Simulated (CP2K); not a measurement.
**CH5FOSn (SMILES C[O][SnH2][F]) at AM1**

Aim: the vertical singlet–triplet gap of CH5FOSn at AM1, from 2 runs. 

The results are computed with CP2K 2026.2.

7 further runs of the same task are left out: 3 that didn't finish, 4 set aside as unsound or not needed.

## Step 1: The molecule

The species is CH5FOSn (9 atoms), meant as a singlet with charge 0. As SMILES, `C[O][SnH2][F]`. The coordinates come from a PBE0-D4/def2-TZVP relaxation. This is one conformer, not always the lowest.

Bond lengths: C1–O2 1.409 Å, O2–Sn3 1.945 Å, Sn3–F4 1.923 Å, C1–H5 1.093 Å, C1–H6 1.099 Å, C1–H7 1.096 Å, Sn3–H8 1.701 Å, Sn3–H9 1.692 Å. Some angles: C1–O2–Sn3 120.6°, O2–Sn3–F4 105.1°, O2–C1–H5 108.0°, O2–C1–H6 112.6°, O2–C1–H7 111.9°, O2–Sn3–H8 110.5°, O2–Sn3–H9 106.7°, F4–Sn3–H8 104.5°, F4–Sn3–H9 107.3°, H5–C1–H6 107.7°.

## Step 2: The energy at AM1

File run.inp:

```
&GLOBAL
    PROJECT_NAME run
    RUN_TYPE ENERGY
    PRINT_LEVEL MEDIUM
&END GLOBAL
&FORCE_EVAL
    METHOD QS
    &DFT
        CHARGE 0
        MULTIPLICITY 1
        &QS
            METHOD AM1
            EPS_DEFAULT 1.0E-10
            &SE
                &COULOMB
                    CUTOFF [angstrom] 50
                    RC_RANGE [angstrom] 0
                &END COULOMB
                &EXCHANGE
                    CUTOFF [angstrom] 50
                    RC_RANGE [angstrom] 0
                &END EXCHANGE
            &END SE
        &END QS
        &POISSON
            PERIODIC NONE
            POISSON_SOLVER ANALYTIC
        &END POISSON
        &SCF
            SCF_GUESS ATOMIC
            EPS_SCF 1.0E-07
            MAX_SCF 150
            ADDED_MOS 8
            &DIAGONALIZATION
                ALGORITHM STANDARD
            &END DIAGONALIZATION
            &MIXING
                METHOD DIRECT_P_MIXING
                ALPHA 0.4
            &END MIXING
        &END SCF
        &PRINT
            &MOMENTS
                PERIODIC F
                REFERENCE COM
                MAX_MOMENT 1
            &END MOMENTS
            &MO ON
                ENERGIES T
                OCCUPATION_NUMBERS T
                NDIGITS 6
                &EACH
                    QS_SCF 0
                &END EACH
                ADD_LAST NUMERIC
            &END MO
            &HIRSHFELD OFF
            &END HIRSHFELD
        &END PRINT
    &END DFT
    &SUBSYS
        &CELL
            ABC [angstrom] 13.2 14.8 12.5
            PERIODIC NONE
        &END CELL
        &COORD
            C      0.518500     1.372900     0.070100
            O      0.868000     0.081800    -0.373800
            Sn    -0.399500    -1.388400    -0.243800
            F     -0.697400    -1.629400     1.640500
            H      1.313300     2.060500    -0.231100
            H     -0.420600     1.731700    -0.373400
            H      0.422100     1.418200     1.160900
            H     -1.916000    -0.924300    -0.859900
            H      0.399900    -2.769100    -0.806400
        &END COORD
        &TOPOLOGY
            &CENTER_COORDINATES
            &END CENTER_COORDINATES
        &END TOPOLOGY
    &END SUBSYS
&END FORCE_EVAL
```

Run with:

```console
$ OMP_NUM_THREADS=1 cp2k.psmp -i run.inp -o run.out
```

Log:

```text
CP2K| version string:                                       CP2K version 2026.2
[...]
 GLOBAL| Method name                                                        CP2K
[...]
 GLOBAL| Run type                                                         ENERGY
[...]
                             - Atoms:                                          9
[...]
                             - Spherical basis functions:                     21
[...]
 Number of electrons:                                                         26
[...]
     1 P_Mix/Diag. 0.40E+00    0.0     0.82130670       -34.6955996377 -3.47E+01
[...]
    22 DIIS/Diag.  0.81E-07    0.0     0.00000009       -39.8376857581 -1.42E-13
  *** SCF run converged in    22 steps ***
  Core-core repulsion energy [eV]:                           1522.52671023816902
  Core Hamiltonian energy [eV]:                             -1793.58562316960570
  Two-electron integral energy [eV]:                        -1625.95929237984956
  Electronic energy [eV]:                                   -2606.56526935953025
  Total energy [eV]:                                        -1084.03855912136123
  Atomic reference energy [eV]:                              1082.11681750867206
  Heat of formation [kcal/mol]:                               -44.31641789115213
[...]
 SE_DIPOLE| Moment [Debye]          1.12238131       0.01287223       2.21468111
 SE_DIPOLE| Derivative [a.u.]       0.00000000       0.00000000       0.00000000
 ENERGY| Total FORCE_EVAL ( QS ) energy [hartree]            -39.837685758130732
[...]
```

Run time: 0.24 s. Hardware: 1 thread of Arm Neoverse V2, shared host.

## Step 3: The triplet, same level

File job.inp:

```
&FORCE_EVAL
  METHOD Quickstep
  &DFT
    CHARGE 0
    MULTIPLICITY 3
    UNRESTRICTED_KOHN_SHAM T
    ! Quickstep
    &QS
      METHOD AM1
      EPS_DEFAULT 1.0E-10
      &SE
        &COULOMB
          CUTOFF [angstrom] 50
          RC_RANGE [angstrom] 0
        &END COULOMB
        &EXCHANGE
          CUTOFF [angstrom] 50
          RC_RANGE [angstrom] 0
        &END EXCHANGE
      &END SE
    &END QS
    ! no periodic images
    &POISSON
      PERIODIC NONE
      POISSON_SOLVER ANALYTIC
    &END POISSON
    &SCF
      SCF_GUESS ATOMIC
      EPS_SCF 1.0E-07
      MAX_SCF 40
      &OT ON
        MINIMIZER CG
        PRECONDITIONER FULL_SINGLE_INVERSE
      &END OT
      &OUTER_SCF
        EPS_SCF 1.0E-07
        MAX_SCF 10
      &END OUTER_SCF
    &END SCF
    ! extra output
    &PRINT
      &MOMENTS
        PERIODIC F
        REFERENCE COM
        MAX_MOMENT 1
      &END MOMENTS
      &MO_CUBES
        NLUMO 3
        NHOMO -1
        WRITE_CUBE F
      &END MO_CUBES
      &HIRSHFELD OFF
      &END HIRSHFELD
    &END PRINT
  &END DFT
  ! structure
  &SUBSYS
    &CELL
      ABC [angstrom] 13.2 14.8 12.5
      PERIODIC NONE
    &END CELL
    &COORD
      C      0.518500     1.372900     0.070100
      O      0.868000     0.081800    -0.373800
      Sn    -0.399500    -1.388400    -0.243800
      F     -0.697400    -1.629400     1.640500
      H      1.313300     2.060500    -0.231100
      H     -0.420600     1.731700    -0.373400
      H      0.422100     1.418200     1.160900
      H     -1.916000    -0.924300    -0.859900
      H      0.399900    -2.769100    -0.806400
    &END COORD
    &TOPOLOGY
      &CENTER_COORDINATES
      &END CENTER_COORDINATES
    &END TOPOLOGY
  &END SUBSYS
&END FORCE_EVAL

&GLOBAL
  PROJECT_NAME job
  RUN_TYPE ENERGY
  PRINT_LEVEL MEDIUM
&END GLOBAL
```

Run with:

```console
$ OMP_NUM_THREADS=1 cp2k.psmp -i job.inp -o job.out
```

Log:

```text
CP2K| version string:                                       CP2K version 2026.2
[...]
 GLOBAL| Method name                                                        CP2K
[...]
 GLOBAL| Run type                                                         ENERGY
[...]
                             - Atoms:                                          9
[...]
                             - Spherical basis functions:                     21
[...]
 Number of electrons:                                                         14
[...]
     1 OT CG       0.80E-01    0.0     0.20303106       -35.6286150919 -3.56E+01
[...]
    31 OT CG       0.45E+00    0.0     0.00000010       -39.7283593033 -3.02E-12
  *** SCF run converged in    31 steps ***
  Core-core repulsion energy [eV]:                           1522.52671023816902
  Core Hamiltonian energy [eV]:                             -1790.58077972926549
  Two-electron integral energy [eV]:                        -1626.01913100175511
  Electronic energy [eV]:                                   -2603.59034523014270
  Total energy [eV]:                                        -1081.06363499197391
  Atomic reference energy [eV]:                              1082.11681750867206
  Heat of formation [kcal/mol]:                                24.28696772628757
[...]
 SE_DIPOLE| Moment [Debye]          1.83410683      -1.04225723       1.83684659
 SE_DIPOLE| Derivative [a.u.]       0.00000000       0.00000000       0.00000000
 *** WARNING in qs_scf_post_se.F:140 :: Printing of MO cube files not ***
 *** implemented for Semi-Empirical method.                           ***
 ENERGY| Total FORCE_EVAL ( QS ) energy [hartree]            -39.728359303251793
[...]
```

Run time: 1.2 s. Hardware: 1 thread of Arm Neoverse V2, shared host.

## Step 4: What came out

Level: AM1.

```
                                        quantity           value
                           singlet: total energy    -39.83769 Eh
                          singlet: dipole moment          2.48 D
                            singlet: HOMO energy       -10.92 eV
                            singlet: LUMO energy        -0.92 eV
                          singlet: HOMO–LUMO gap         9.99 eV
                      singlet: heat of formation  -44.3 kcal/mol
                           triplet: total energy    -39.72836 Eh
                          triplet: dipole moment          2.80 D
                      triplet: heat of formation   24.3 kcal/mol
vertical energy of the triplet above the singlet        2.975 eV
```

In words: At this shape the triplet lies 2.97 eV (287 kJ/mol) above the singlet.
